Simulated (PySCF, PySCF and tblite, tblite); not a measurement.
# C7H8O: conformers and averaged spectra, part 2 of 2

PySCF and tblite. Atoms count from 0. The steps go on from the part before.

### 6 Couplings, conformer 2: B3LYP/6-31G*+pcJ-1

Job settings and geometry (Å):

```
{"job": {"xc": "B3LYP", "basis": {"default": "6-31G*", "H": "pcJ-1"}, "nuclei": ["H", "F", "P", "Si", "B"], "kind": "j"}, "charge": 0, "multiplicity": 1}
O      3.313731     0.662194    -0.407359
C      2.494636    -0.219095    -0.478259
C      1.077467    -0.096461    -0.131286
C      0.253712    -1.157424    -0.187625
C     -1.175496    -1.044748     0.229189
C     -1.729270     0.359103    -0.026169
C     -0.742487     1.419893     0.366724
C      0.566504     1.200022     0.300249
H      2.777233    -1.235014    -0.825013
H      0.622586    -2.132362    -0.475147
H     -1.785125    -1.791263    -0.282437
H     -1.223947    -1.268746     1.302825
H     -2.666655     0.490403     0.516221
H     -1.951529     0.480788    -1.093461
H     -1.137892     2.384587     0.647317
H      1.298932     1.957068     0.532821
```

Output:

```text
coarse grid: 13648 points
cycle   1  E = -346.6574498714  dE =  1.303e+00  |g| = 8.467e-01  |ddm| = 3.817e+00
cycle   2  E = -346.0392625311  dE =  6.182e-01  |g| = 1.886e+00  |ddm| = 3.067e+00
cycle   3  E = -346.8025504263  dE = -7.633e-01  |g| = 2.275e-01  |ddm| = 2.486e+00
cycle   4  E = -346.8137715787  dE = -1.122e-02  |g| = 1.108e-01  |ddm| = 3.652e-01
cycle   5  E = -346.8166366413  dE = -2.865e-03  |g| = 3.647e-02  |ddm| = 1.341e-01
cycle   6  E = -346.8169395436  dE = -3.029e-04  |g| = 1.325e-02  |ddm| = 4.410e-02
cycle   7  E = -346.8169859294  dE = -4.639e-05  |g| = 2.980e-03  |ddm| = 1.497e-02
cycle   8  E = -346.8169876909  dE = -1.762e-06  |g| = 1.166e-03  |ddm| = 3.613e-03
final grid: 132640 points
cycle   9  E = -346.7520361341  dE = -3.241e-05  |g| = 7.359e-03  |ddm| = 2.901e-02
cycle  10  E = -346.7520149547  dE =  2.118e-05  |g| = 1.205e-02  |ddm| = 1.794e-02
cycle  11  E = -346.7520485086  dE = -3.355e-05  |g| = 2.826e-03  |ddm| = 1.316e-02
cycle  12  E = -346.7520502737  dE = -1.765e-06  |g| = 3.187e-04  |ddm| = 2.981e-03
cycle  13  E = -346.7520502916  dE = -1.790e-08  |g| = 1.650e-04  |ddm| = 4.650e-04
cycle  14  E = -346.7520502980  dE = -6.382e-09  |g| = 6.418e-05  |ddm| = 2.079e-04
cycle  15  E = -346.7520502990  dE = -9.923e-10  |g| = 1.271e-05  |ddm| = 6.538e-05
converged SCF energy = -346.7520502990

Indirect spin-spin couplings (Hz)
  i      j    bonds     total        FC       PSO       DSO        SD
  8 H    9 H    4      0.555    -0.102    -1.245     1.902         -
  8 H   10 H    5     -0.218    -0.050     0.459    -0.627         -
  8 H   11 H    5     -0.445    -0.220     0.507    -0.731         -
  8 H   12 H    6     -0.330     0.014     0.770    -1.113         -
  8 H   13 H    6     -0.296    -0.090     0.439    -0.645         -
  8 H   14 H    5      0.611     1.053     0.915    -1.357         -
  8 H   15 H    4     -0.994    -0.381     1.135    -1.748         -
  9 H   10 H    3      8.004     7.898     0.124    -0.018         -
  9 H   11 H    3      4.326     4.644     0.865    -1.184         -
  9 H   13 H    4     -2.490    -2.142     0.731    -1.080         -
  9 H   14 H    5      0.735     1.358     1.186    -1.809         -
  9 H   15 H    4      0.384     1.060     1.206    -1.883         -
 10 H   11 H    2    -20.229   -19.975     1.840    -2.094         -
 10 H   12 H    3      1.034     1.219     0.532    -0.716         -
 10 H   13 H    3      9.885     9.793     0.042     0.049         -
 10 H   15 H    5     -0.445     0.158     1.168    -1.771         -
 11 H   12 H    3     11.256    11.152     0.021     0.083         -
 11 H   13 H    3     22.959    23.772     1.834    -2.647         -
 11 H   14 H    4     -2.680    -2.317     0.760    -1.122         -
 11 H   15 H    5      0.990     1.410     0.742    -1.162         -
 12 H   13 H    2    -18.389   -18.126     1.862    -2.124         -
 12 H   14 H    3      7.502     7.409     0.177    -0.084         -
 12 H   15 H    4     -1.646    -1.066     1.127    -1.707         -
 13 H   14 H    3      3.035     3.370     0.897    -1.232         -
 13 H   15 H    4     -4.903    -4.352     0.978    -1.529         -
 14 H   15 H    3     11.307    11.693     0.113    -0.500         -
```

It took 28 s on 1 thread of Arm Neoverse V1, shared host; peak memory 0.93 GiB.

This run: HOMO -6.23 eV, LUMO -1.67 eV; dipole 3.72 D.

### 7 The ensemble: properties at CAM-B3LYP/pcSseg-1 in acetone

Job settings and geometry (Å):

```
{"job": {"study": "conf", "smiles": "O=CC1=CCCC=C1", "search": {"seed": 6360, "n_embed": 60, "ff_keep": 14, "window": 3.0, "nmax": 8, "temps": [200, 250, 298.15, 350, 400], "t_ref": 298.15, "order": 0.0005}, "level": {"nmr": {"xc": "CAM-B3LYP", "basis": "pcSseg-1", "solvent": "acetone"}, "j": {"xc": "B3LYP", "basis": {"default": "6-31G*", "H": "pcJ-1"}, "nuclei": ["H", "F", "P", "Si", "B"]}}, "kind": "conf"}, "charge": 0, "multiplicity": 1}
O      3.313731     0.662194    -0.407359
C      2.494636    -0.219095    -0.478259
C      1.077467    -0.096461    -0.131286
C      0.253712    -1.157424    -0.187625
C     -1.175496    -1.044748     0.229189
C     -1.729270     0.359103    -0.026169
C     -0.742487     1.419893     0.366724
C      0.566504     1.200022     0.300249
H      2.777233    -1.235014    -0.825013
H      0.622586    -2.132362    -0.475147
H     -1.785125    -1.791263    -0.282437
H     -1.223947    -1.268746     1.302825
H     -2.666655     0.490403     0.516221
H     -1.951529     0.480788    -1.093461
H     -1.137892     2.384587     0.647317
H      1.298932     1.957068     0.532821
```

Output:

```text
conformer  sym    E(xTB)   E(DFT)   G(298.15 K)  weight  dipole/D
    1     C1      0.000    2.375    2.320   0.0195    4.356
    2     C1      0.165    0.000    0.000   0.9805    5.386

mean shielding (ppm) by class
class atoms           200 K      250 K   298.15 K      350 K      400 K
  0 O  0           -266.609   -266.634   -266.675   -266.735   -266.804
  1 C  1            -18.492    -18.496    -18.502    -18.511    -18.522
  2 C  2             39.384     39.404     39.438     39.488     39.545
  3 C  3             18.832     18.905     19.026     19.203     19.407
  4 C  4            158.097    158.102     158.11    158.123    158.137
  5 C  5            160.163    160.165    160.169    160.175    160.182
  6 C  6             44.765     44.766     44.768     44.771     44.774
  7 C  7             57.446     57.418      57.37       57.3      57.22
  8 H  8             22.238     22.238     22.237     22.236     22.234
  9 H  9             24.463     24.461     24.459     24.455      24.45
 10 H  10,11         29.104     29.105     29.105     29.106     29.107
 11 H  12,13          29.36      29.36      29.36     29.361     29.361
 12 H  14            25.335     25.335     25.335     25.335     25.335
 13 H  15            25.042     25.042     25.043     25.043     25.044
```

It took 2.1 min on 1 thread of Arm Neoverse V1, shared host. This counts the runs that the step sums up.

The search (ETKDG and KDG, MMFF94s, GFN2-xTB) embedded 60 structures, kept 2 distinct ones after the force field and 2 after xTB; 2 were carried on (window 3.0 kcal/mol at the search's own energies). Energies: CAM-B3LYP/pcSseg-1 in acetone with D3(BJ).

The conformers at 298 K:

| no. | group | mirror pair | ΔE xTB | ΔE DFT | ΔG | weight (%) | μ (D) | O0–C1–C2–C3 (°) | A, B, C (GHz) |
| --- | --- | --- | --- | --- | --- | --- | --- | --- | --- |
| 1 | C1 | yes | 0.00 | 2.38 | 2.32 | 2.0 | 4.36 | 3 | 4.72, 1.49, 1.17 |
| 2 | C1 | yes | 0.17 | 0.00 | 0.00 | 98.0 | 5.39 | -177 | 4.75, 1.50, 1.17 |

Energies in kcal/mol. ΔG holds xTB vibrations and rotation, symmetry numbers and mirror pairs.

Weights (%) by temperature:

| no. | 200 K | 250 K | 298 K | 350 K | 400 K |
| --- | --- | --- | --- | --- | --- |
| 2 | 99.7 | 99.1 | 98.0 | 96.5 | 94.7 |
| 1 | 0.3 | 0.9 | 2.0 | 3.5 | 5.3 |

Other ways of weighting, at the same temperature:

| scheme | 2 | 1 | mean μ (D) |
| --- | --- | --- | --- |
| DFT free energy | 98 | 2 | 5.37 |
| DFT energy, symmetry counted | 98 | 2 | 5.37 |
| DFT energy alone | 98 | 2 | 5.37 |
| xTB energy, symmetry counted | 43 | 57 | 4.80 |
| xTB free energy | 41 | 59 | 4.78 |
| lowest conformer only | 100 | 0 | 5.39 |
| equal weights | 50 | 50 | 4.87 |

Shifts against references run at the same level (13C TMS 186.0, 1H TMS 31.76 ppm of shielding), by class of atoms, at 298 K:

| atoms | environment | no. 2 | no. 1 | average |
| --- | --- | --- | --- | --- |
| C1 | aldehyde carbonyl carbon | 204.5 | 205.1 | 204.5 |
| C3 | β carbon of a C=C–C=O unit | 167.2 | 155.6 | 166.9 |
| C2 | α carbon of a C=C–C=O unit | 146.6 | 143.4 | 146.5 |
| C6 | alkene CH | 141.2 | 141.0 | 141.2 |
| C7 | alkene CH | 128.5 | 133.1 | 128.6 |
| C4 | allylic sp3 CH2 | 27.9 | 27.1 | 27.9 |
| C5 | allylic sp3 CH2 | 25.8 | 25.4 | 25.8 |
| H8 | hydrogen on an aldehyde carbonyl carbon | 9.52 | 9.60 | 9.52 |
| H9 | hydrogen on a β carbon of a C=C–C=O unit | 7.29 | 7.56 | 7.30 |
| H15 | hydrogen on an alkene CH | 6.71 | 6.66 | 6.71 |
| H14 | hydrogen on an alkene CH | 6.42 | 6.42 | 6.42 |
| H10, H11 | hydrogen on an allylic sp3 CH2 | 2.65 | 2.61 | 2.65 |
| H12, H13 | hydrogen on an allylic sp3 CH2 | 2.40 | 2.38 | 2.40 |
| O0 | aldehyde oxygen | -266.6 (σ) | -270.5 (σ) | -266.7 (σ) |

Couplings (Hz, B3LYP/6-31G*+pcJ-1; one pair named for each class), from conformers that hold 100 % of the weight:

| pair | bonds | no. 2 | no. 1 | average |
| --- | --- | --- | --- | --- |
| H10–H11 | 2 | -20.2 | -21.0 | -20.2 |
| H12–H13 | 2 | -18.4 | -18.6 | -18.4 |
| H10–H12 | 3 | 12.0 | 12.8 | 12.0 |
| H14–H15 | 3 | 11.3 | 11.2 | 11.3 |
| H10–H13 | 3 | 10.6 | 11.1 | 10.6 |
| H9–H10 | 3 | 6.2 | 6.7 | 6.2 |
| H12–H14 | 3 | 5.3 | 5.5 | 5.3 |
| H12–H15 | 4 | -3.3 | -3.3 | -3.3 |
| H10–H14 | 4 | -1.3 | -1.6 | -1.4 |
| H9–H12 | 4 | -1.2 | -1.5 | -1.2 |
| H8–H15 | 4 | -1.0 | 0.5 | -1.0 |
| H8–H9 | 4 | 0.6 | -0.6 | 0.5 |

Effective distances for nuclear Overhauser effects, ⟨r⁻⁶⟩^(−1/6) over all pairs of two classes (Å): H8···H9 2.37; H14···H15 2.48; H10···H12 2.54; H9···H10 2.55; H12···H14 2.55; H8···H15 3.61; H9···H12 3.94; H10···H14 3.94.

### 8 Shieldings, conformer 1: CAM-B3LYP/pcSseg-1 in acetone

Job settings and geometry (Å):

```
{"job": {"xc": "CAM-B3LYP", "basis": "pcSseg-1", "solvent": "acetone", "grid": 0, "kind": "nmr", "pop": false}, "charge": 0, "multiplicity": 1}
O      3.289060     0.770911    -0.182968
C      2.544971    -0.144509     0.068994
C      1.084396    -0.105284    -0.032545
C      0.457976     0.994127    -0.490989
C     -1.023039     1.029692    -0.657887
C     -1.724626     0.125518     0.358402
C     -1.011134    -1.185610     0.513496
C      0.304726    -1.277647     0.345792
H      2.943695    -1.121958     0.408583
H      1.039274     1.850043    -0.802168
H     -1.394490     2.052070    -0.575095
H     -1.247307     0.685856    -1.676038
H     -2.760428    -0.038604     0.057912
H     -1.744416     0.618527     1.338097
H     -1.599844    -2.036271     0.823136
H      0.833588    -2.207916     0.491867
```

Output:

```text
final grid: 13648 points
cycle   1  E = -346.3270971319  dE =  1.575e+00  |g| = 7.986e-01  |ddm| = 3.762e+00
cycle   2  E = -346.1733502256  dE =  1.537e-01  |g| = 1.258e+00  |ddm| = 2.156e+00
cycle   3  E = -346.4544170308  dE = -2.811e-01  |g| = 6.963e-02  |ddm| = 1.445e+00
cycle   4  E = -346.4554336181  dE = -1.017e-03  |g| = 4.257e-02  |ddm| = 9.750e-02
cycle   5  E = -346.4558794853  dE = -4.459e-04  |g| = 8.604e-03  |ddm| = 5.138e-02
cycle   6  E = -346.4558983330  dE = -1.885e-05  |g| = 3.777e-03  |ddm| = 1.218e-02
cycle   7  E = -346.4559030325  dE = -4.700e-06  |g| = 1.501e-03  |ddm| = 5.851e-03
cycle   8  E = -346.4559038853  dE = -8.528e-07  |g| = 3.824e-04  |ddm| = 3.960e-03
cycle   9  E = -346.4559039563  dE = -7.097e-08  |g| = 1.216e-04  |ddm| = 7.688e-04
cycle  10  E = -346.4559039653  dE = -9.011e-09  |g| = 2.897e-05  |ddm| = 3.926e-04
cycle  11  E = -346.4559039657  dE = -4.677e-10  |g| = 2.502e-05  |ddm| = 6.145e-05
converged SCF energy = -346.4559039657

GIAO shielding tensors (ppm)
atom      isotropic    diamagn.    paramagn.     s11        s22        s33       span
  0 O     -269.309     401.508    -670.817   -837.335   -361.387    390.796   1228.131
  1 C      -19.125     242.112    -261.237    -99.648    -44.780     87.054    186.702
  2 C       42.630     262.616    -219.986    -74.009     49.214    152.684    226.693
  3 C       30.302     253.976    -223.674    -78.683      1.623    167.966    246.649
  4 C      158.937     247.139     -88.202    144.826    161.653    170.330     25.504
  5 C      160.631     246.744     -86.114    147.269    161.555    173.069     25.800
  6 C       44.788     255.302    -210.514    -68.570     43.372    159.563    228.132
  7 C       52.974     251.523    -198.549    -66.245     63.912    161.254    227.498
  8 H       22.139      27.339      -5.200     20.019     22.043     24.355      4.336
  9 H       24.177      32.695      -8.517     22.146     23.349     27.036      4.889
 10 H       29.045      29.204      -0.159     24.608     27.689     34.838     10.230
 11 H       29.212      29.572      -0.360     24.996     27.415     35.224     10.228
 12 H       29.349      28.991       0.358     25.051     27.910     35.086     10.035
 13 H       29.375      29.749      -0.374     25.132     27.658     35.335     10.204
 14 H       25.317      30.484      -5.167     23.410     25.373     27.168      3.758
 15 H       25.077      31.920      -6.842     23.105     24.286     27.841      4.736
```

Run time: 20 s. Hardware: 1 thread of Arm Neoverse V1, shared host; peak memory 0.92 GiB.

Key values: HOMO -7.72 eV, LUMO -0.75 eV; dipole 4.36 D.

The input is unsound on purpose (integration grid far too coarse), so these values are not to be used.

### 9 Shieldings, conformer 2: CAM-B3LYP/pcSseg-1 in acetone

Job settings and geometry (Å):

```
{"job": {"xc": "CAM-B3LYP", "basis": "pcSseg-1", "solvent": "acetone", "grid": 0, "kind": "nmr", "pop": false}, "charge": 0, "multiplicity": 1}
O      3.313731     0.662194    -0.407359
C      2.494636    -0.219095    -0.478259
C      1.077467    -0.096461    -0.131286
C      0.253712    -1.157424    -0.187625
C     -1.175496    -1.044748     0.229189
C     -1.729270     0.359103    -0.026169
C     -0.742487     1.419893     0.366724
C      0.566504     1.200022     0.300249
H      2.777233    -1.235014    -0.825013
H      0.622586    -2.132362    -0.475147
H     -1.785125    -1.791263    -0.282437
H     -1.223947    -1.268746     1.302825
H     -2.666655     0.490403     0.516221
H     -1.951529     0.480788    -1.093461
H     -1.137892     2.384587     0.647317
H      1.298932     1.957068     0.532821
```

Output:

```text
final grid: 13648 points
cycle   1  E = -346.3330297231  dE =  1.571e+00  |g| = 7.923e-01  |ddm| = 3.760e+00
cycle   2  E = -346.1823541178  dE =  1.507e-01  |g| = 1.245e+00  |ddm| = 2.141e+00
cycle   3  E = -346.4584858849  dE = -2.761e-01  |g| = 6.690e-02  |ddm| = 1.445e+00
cycle   4  E = -346.4594540830  dE = -9.682e-04  |g| = 4.055e-02  |ddm| = 9.496e-02
cycle   5  E = -346.4598606733  dE = -4.066e-04  |g| = 7.669e-03  |ddm| = 5.023e-02
cycle   6  E = -346.4598770565  dE = -1.638e-05  |g| = 3.287e-03  |ddm| = 1.192e-02
cycle   7  E = -346.4598804528  dE = -3.396e-06  |g| = 1.455e-03  |ddm| = 5.395e-03
cycle   8  E = -346.4598811878  dE = -7.350e-07  |g| = 3.635e-04  |ddm| = 3.530e-03
cycle   9  E = -346.4598812456  dE = -5.783e-08  |g| = 1.208e-04  |ddm| = 6.802e-04
cycle  10  E = -346.4598812527  dE = -7.119e-09  |g| = 3.206e-05  |ddm| = 3.579e-04
cycle  11  E = -346.4598812531  dE = -4.280e-10  |g| = 2.289e-05  |ddm| = 5.382e-05
converged SCF energy = -346.4598812531

GIAO shielding tensors (ppm)
atom      isotropic    diamagn.    paramagn.     s11        s22        s33       span
  0 O     -265.895     401.364    -667.259   -832.403   -347.245    381.963   1214.367
  1 C      -18.524     242.608    -261.132    -98.916    -40.880     84.224    183.140
  2 C       39.331     262.330    -222.999    -60.809     25.735    153.067    213.877
  3 C       18.831     254.158    -235.327    -95.350     -5.374    157.217    252.567
  4 C      158.142     247.004     -88.862    144.627    160.919    168.880     24.253
  5 C      160.257     246.750     -86.493    147.583    161.379    171.810     24.226
  6 C       44.772     255.551    -210.780    -67.192     41.763    159.743    226.935
  7 C       57.418     251.216    -193.798    -66.611     64.988    173.878    240.489
  8 H       22.220      27.336      -5.116     20.030     21.658     24.973      4.943
  9 H       24.436      32.183      -7.747     22.868     23.658     26.783      3.915
 10 H       29.046      29.082      -0.036     24.769     27.630     34.739      9.971
 11 H       29.131      29.480      -0.349     24.993     27.283     35.118     10.125
 12 H       29.323      28.980       0.343     24.989     27.927     35.053     10.064
 13 H       29.356      29.730      -0.374     25.121     27.658     35.288     10.167
 14 H       25.312      30.618      -5.306     23.101     25.518     27.317      4.215
 15 H       25.016      32.514      -7.498     22.766     23.467     28.816      6.050
```

Wall time 20 s (1 thread of Arm Neoverse V1, shared host); peak memory 1 GiB.

This run: HOMO -7.81 eV, LUMO -0.55 eV; dipole 5.39 D.

The input is unsound on purpose (integration grid far too coarse), so these values are not to be used.

### 10 The ensemble: properties at CAM-B3LYP/pcSseg-1 in acetone (faulty)

Job settings and geometry (Å):

```
{"job": {"study": "conf", "smiles": "O=CC1=CCCC=C1", "search": {"seed": 6360, "n_embed": 60, "ff_keep": 14, "window": 3.0, "nmax": 8, "temps": [200, 250, 298.15, 350, 400], "t_ref": 298.15, "order": 0.0005}, "level": {"nmr": {"xc": "CAM-B3LYP", "basis": "pcSseg-1", "solvent": "acetone", "grid": 0}, "change": "integration grid far too coarse", "top": 3}, "kind": "conf"}, "charge": 0, "multiplicity": 1}
O      3.313731     0.662194    -0.407359
C      2.494636    -0.219095    -0.478259
C      1.077467    -0.096461    -0.131286
C      0.253712    -1.157424    -0.187625
C     -1.175496    -1.044748     0.229189
C     -1.729270     0.359103    -0.026169
C     -0.742487     1.419893     0.366724
C      0.566504     1.200022     0.300249
H      2.777233    -1.235014    -0.825013
H      0.622586    -2.132362    -0.475147
H     -1.785125    -1.791263    -0.282437
H     -1.223947    -1.268746     1.302825
H     -2.666655     0.490403     0.516221
H     -1.951529     0.480788    -1.093461
H     -1.137892     2.384587     0.647317
H      1.298932     1.957068     0.532821
```

Output:

```text
conformer  sym    E(xTB)   E(DFT)   G(298.15 K)  weight  dipole/D
    1     C1      0.000    2.501    2.447   0.0158    4.363
    2     C1      0.165    0.000    0.000   0.9842    5.393

mean shielding (ppm) by class
class atoms           200 K      250 K   298.15 K      350 K      400 K
  0 O  0           -265.902   -265.919   -265.949   -265.995   -266.049
  1 C  1            -18.525    -18.528    -18.534    -18.542    -18.551
  2 C  2             39.338     39.354     39.383     39.427      39.48
  3 C  3             18.854     18.912     19.013     19.166     19.349
  4 C  4            158.143    158.147    158.154    158.165    158.178
  5 C  5            160.258     160.26    160.263    160.268    160.274
  6 C  6             44.772     44.772     44.772     44.772     44.772
  7 C  7             57.409     57.387     57.348     57.288     57.218
  8 H  8              22.22      22.22     22.219     22.218     22.217
  9 H  9             24.436     24.435     24.432     24.429     24.425
 10 H  10,11         29.089     29.089     29.089      29.09      29.09
 11 H  12,13          29.34      29.34      29.34      29.34     29.341
 12 H  14            25.312     25.312     25.312     25.312     25.312
 13 H  15            25.016     25.017     25.017     25.018     25.019
```

It took 41 s on 1 thread of Arm Neoverse V1, shared host. This counts the runs that the step sums up.

These numbers rest on a deliberate fault (integration grid far too coarse) and serve as a test alone.

Against the first level, at 298 K (shieldings, ppm; largest changes first):

| atoms | CAM-B3LYP/pcSseg-1 in acetone | CAM-B3LYP/pcSseg-1 in acetone (faulty) | change |
| --- | --- | --- | --- |
| O0 | -266.7 | -265.9 | +0.7 |
| C5 | 160.2 | 160.3 | +0.1 |
| C2 | 39.4 | 39.4 | -0.1 |
| C4 | 158.1 | 158.2 | +0.0 |
| C1 | -18.5 | -18.5 | -0.0 |
| H9 | 24.46 | 24.43 | -0.03 |
| H15 | 25.04 | 25.02 | -0.03 |
| H14 | 25.34 | 25.31 | -0.02 |
| C7 | 57.4 | 57.3 | -0.0 |
| H12, H13 | 29.36 | 29.34 | -0.02 |

Weights: from CAM-B3LYP/pcSseg-1 in acetone energies 1: 2 %, 2: 98 %; from CAM-B3LYP/pcSseg-1 in acetone energies 1: 2 %, 2: 98 % (with a dispersion term where the level has one and the same thermal terms, so they don't follow from the SCF energies alone). Times: 2.1 min and 41 s.

### 11 Results

The summary covers parts 1 to 2.

| quantity | value |
| --- | --- |
| conformers | 2; the first in weight is no. 2 (C1), 98 % at 298 K |
| root-mean-square dipole | 5.37 D |
| averaged 13C shifts (CAM-B3LYP/pcSseg-1 in acetone) | 204.5, 166.9, 146.5, 141.2, 128.6, 27.9, 25.8 ppm |
| averaged 1H shifts (CAM-B3LYP/pcSseg-1 in acetone) | 9.52, 7.30, 6.71, 6.42, 2.65, 2.40 ppm |

**Reading.** Conformer 2 leads with 98 % at 298 K, and its share goes from 100 % at 200 K to 95 % at 400 K. xTB puts no. 1 lowest, DFT no. 2. The level with a deliberate fault (integration grid far too coarse) differs from the sound values by up to 0.7 ppm.
